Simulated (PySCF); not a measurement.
# FCI/STO-3G run of SnH2 (SMILES [H][Sn][H])

What is the energy change on altering one bond length of SnH2 at FCI/STO-3G? The job is set up through a Python script.

The results are computed with PySCF 2.14.0.

10 further runs of the same task are left out: 1 that didn't finish, 9 set aside as unsound or not needed.

### Step 1. Starting point

SnH2 has 3 atoms, charge 0, and is taken as a singlet. SMILES: `[H][Sn][H]`. Geometry: a GFN2-xTB relaxation, a rough one for these elements and not checked as a minimum.

Bond lengths: Sn1–H2 1.800 Å, Sn1–H3 1.800 Å. Angles: H2–Sn1–H3 87.0°.

### Step 2. The energy at FCI/STO-3G

calc.py

```python
from pyscf import gto, mcscf
from pyscf import fci

molecule = gto.M(
    atom='''
Sn     0.009751    -0.016743    -1.644194
H      2.336609    -0.033580     0.836790
H     -2.346360     0.050323     0.807404
''',
    unit='bohr',
    charge=0,
    verbose=4,
    basis='sto-3g',
    max_memory=1860,
)

myscf = molecule.RHF()
myscf.conv_tol = 1e-10
myscf.kernel()
if not myscf.converged:
    myscf = myscf.newton().run(myscf.mo_coeff, myscf.mo_occ)

cas = mcscf.CASCI(myscf, myscf.mo_coeff.shape[-1] - 18, (molecule.nelec[0] - 18, molecule.nelec[1] - 18))  # full CI above the frozen core
cas.fcisolver = fci.direct_spin0.FCI(molecule)  # even spin states alone
cas.kernel()
print('<S^2> = %.4f' % cas.fcisolver.spin_square(cas.ci, cas.ncas, cas.nelecas)[0])
energy = cas.e_tot
print(f'total energy: {energy:.8f} hartree')
```

On the command line:

```sh
$ OMP_NUM_THREADS=1 python calc.py
```

Output:

```text
PySCF version 2.14.0

[INPUT] num. atoms = 3
[INPUT] num. electrons = 52
[INPUT] charge = 0
[INPUT] spin (= nelec alpha-beta = 2S) = 0
[INPUT] symmetry False subgroup None
[INPUT] Mole.unit = bohr
[INPUT] Symbol           X                Y                Z      unit          X                Y                Z       unit  Magmom
[INPUT]  1 Sn     0.005160006984  -0.008860014042  -0.870069995131 AA    0.009751000000  -0.016743000000  -1.644194000000 Bohr   0.0
[INPUT]  2 H      1.236480233631  -0.017769770743   0.442810198326 AA    2.336609000000  -0.033580000000   0.836790000000 Bohr   0.0
[INPUT]  3 H     -1.241640240614   0.026629784785   0.427259796806 AA   -2.346360000000   0.050323000000   0.807404000000 Bohr   0.0

nuclear repulsion = 29.6151434642835
number of shells = 13
number of NR pGTOs = 87
number of NR cGTOs = 29
basis = sto-3g
ecp = {}

******** <class 'pyscf.scf.hf.RHF'> ********
method = RHF
initial guess = minao
damping factor = 0
level_shift factor = 0
DIIS = <class 'pyscf.scf.diis.CDIIS'>
diis_start_cycle = 1
diis_space = 8
diis_damp = 0
SCF conv_tol = 1e-10
SCF conv_tol_grad = None
SCF max_cycles = 50
direct_scf = True
direct_scf_tol = 1e-13
Set gradient conv threshold to 1e-05
Initial guess from minao.
init E= -5947.0772282853
  HOMO = -0.472228697272785  LUMO = -0.319400872266677  gap/eV = 4.15866
cycle= 1 E= -5964.34744253609  delta_E= -17.3  |g|= 0.264  |ddm|= 1.93
  HOMO = -0.16595734868345  LUMO = 0.187782594422087  gap/eV = 9.62575
cycle= 2 E= -5964.37226215862  delta_E= -0.0248  |g|= 0.0244  |ddm|= 0.43
  HOMO = -0.188575448612853  LUMO = 0.165050666932774  gap/eV = 9.62266
cycle= 3 E= -5964.37263710929  delta_E= -0.000375  |g|= 0.00489  |ddm|= 0.0698
  HOMO = -0.187818104768892  LUMO = 0.165743422688318  gap/eV = 9.62090
cycle= 4 E= -5964.37265690158  delta_E= -1.98e-05  |g|= 0.000457  |ddm|= 0.0201
  HOMO = -0.187919577928394  LUMO = 0.165656424389057  gap/eV = 9.62129
cycle= 5 E= -5964.37265708238  delta_E= -1.81e-07  |g|= 5.85e-05  |ddm|= 0.00173
  HOMO = -0.187921849247126  LUMO = 0.165661078102186  gap/eV = 9.62148
cycle= 6 E= -5964.37265708529  delta_E= -2.91e-09  |g|= 4.67e-06  |ddm|= 0.000198
  HOMO = -0.187921256749564  LUMO = 0.165661672638782  gap/eV = 9.62148
cycle= 7 E= -5964.3726570853  delta_E= -6.37e-12  |g|= 9.85e-07  |ddm|= 1.22e-05
  HOMO = -0.187921336740714  LUMO = 0.165661604213421  gap/eV = 9.62148
Extra cycle  E= -5964.3726570853  delta_E= -6.37e-12  |g|= 3.91e-07  |ddm|= 1.78e-06
converged SCF energy = -5964.3726570853

******** <class 'pyscf.mcscf.casci.CASCI'> ********
CAS (8e+8e, 11o), ncore = 18, nvir = 0
natorb = False
canonicalization = True
sorting_mo_energy = False
******** <class 'pyscf.fci.direct_spin0.FCISolver'> ********
max. cycles = 100
conv_tol = 1e-10
davidson only = False
linear dependence = 1e-14
level shift = 0.001
max iter space = 12
nroots = 1
pspace_size = 400
spin = None
Density matrix diagonal elements [1.99969675 1.99991129 1.99993328 1.99942135 1.99993846 1.9716345
 1.95740059 1.92851609 0.05905495 0.0479919  0.03650082]
CASCI converged
CASCI E = -5964.42628208695  E(CI) = -78.3580192486916  S^2 = 0.0000000
<S^2> = 0.0000
total energy: -5964.42628209 hartree
```

Run time: 0.54 s. Hardware: 1 thread of AMD EPYC 9R45 (Zen 5), shared host; peak memory 0.12 GiB.

### Step 3. The distorted shape at the same level

run.py

```python
from pyscf import gto, scf, mcscf
from pyscf import fci

system = gto.M(
    atom='''
Sn    -0.241131    -0.007078    -1.132675
H      1.236480    -0.017770     0.442810
H     -1.487931     0.028412     0.164655
''',
    spin=0,
    verbose=3,
    charge=0,
    max_memory=1860,
    basis='sto-3g',
)

mf = scf.RHF(system)
mf.conv_tol = 1e-10
mf.kernel()
if not mf.converged:
    mf = mf.newton().run(mf.mo_coeff, mf.mo_occ)

cas = mcscf.CASCI(mf, mf.mo_coeff.shape[-1] - 18, (system.nelec[0] - 18, system.nelec[1] - 18))  # full CI above the frozen core
cas.fcisolver = fci.direct_spin0.FCI(system)  # even spin states alone
cas.kernel()
print('<S^2> = %.4f' % cas.fcisolver.spin_square(cas.ci, cas.ncas, cas.nelecas)[0])
e_final = cas.e_tot
print(f'total energy: {e_final:.8f} hartree')
```

On the command line:

```sh
$ OMP_NUM_THREADS=1 python run.py
```

Output:

```text
converged SCF energy = -5964.32356288969
CASCI E = -5964.39081874162  E(CI) = -77.6180534709738  S^2 = 0.0000000
<S^2> = 0.0000
total energy: -5964.39081874 hartree
```

Run time: 0.67 s. Hardware: 1 thread of AMD EPYC 9R45 (Zen 5), shared host; peak memory 0.12 GiB.

### Step 4. Results

At FCI/STO-3G, 18 core orbitals frozen:

```
                                                          quantity           value
                                         first shape: total energy  -5964.42628 Eh
                 first shape: dipole moment (Hartree–Fock density)          0.08 D
                  first shape: HOMO energy (Hartree–Fock orbitals)        -5.11 eV
                  first shape: LUMO energy (Hartree–Fock orbitals)         4.51 eV
                first shape: HOMO–LUMO gap (Hartree–Fock orbitals)         9.62 eV
         first shape: correlation energy (18 core orbitals frozen)       -53.6 mEh
                                     distorted shape: total energy  -5964.39082 Eh
             distorted shape: dipole moment (Hartree–Fock density)          0.83 D
              distorted shape: HOMO energy (Hartree–Fock orbitals)        -5.14 eV
              distorted shape: LUMO energy (Hartree–Fock orbitals)         4.35 eV
            distorted shape: HOMO–LUMO gap (Hartree–Fock orbitals)         9.49 eV
     distorted shape: correlation energy (18 core orbitals frozen)       -67.3 mEh
energy change with the Sn1–H2 bond stretched from 1.800 to 2.160 Å        0.965 eV
```

**Reading.** With the Sn1–H2 bond stretched from 1.800 to 2.160 Å the energy rises by 0.97 eV (22.3 kcal/mol). The first shape isn't relaxed at this level, so the change isn't measured from a minimum. The minimal basis adds a large error of its own. Relativity is left out (first shape) although the molecule holds a heavy atom. Relativity is left out (distorted shape) although the molecule holds a heavy atom.
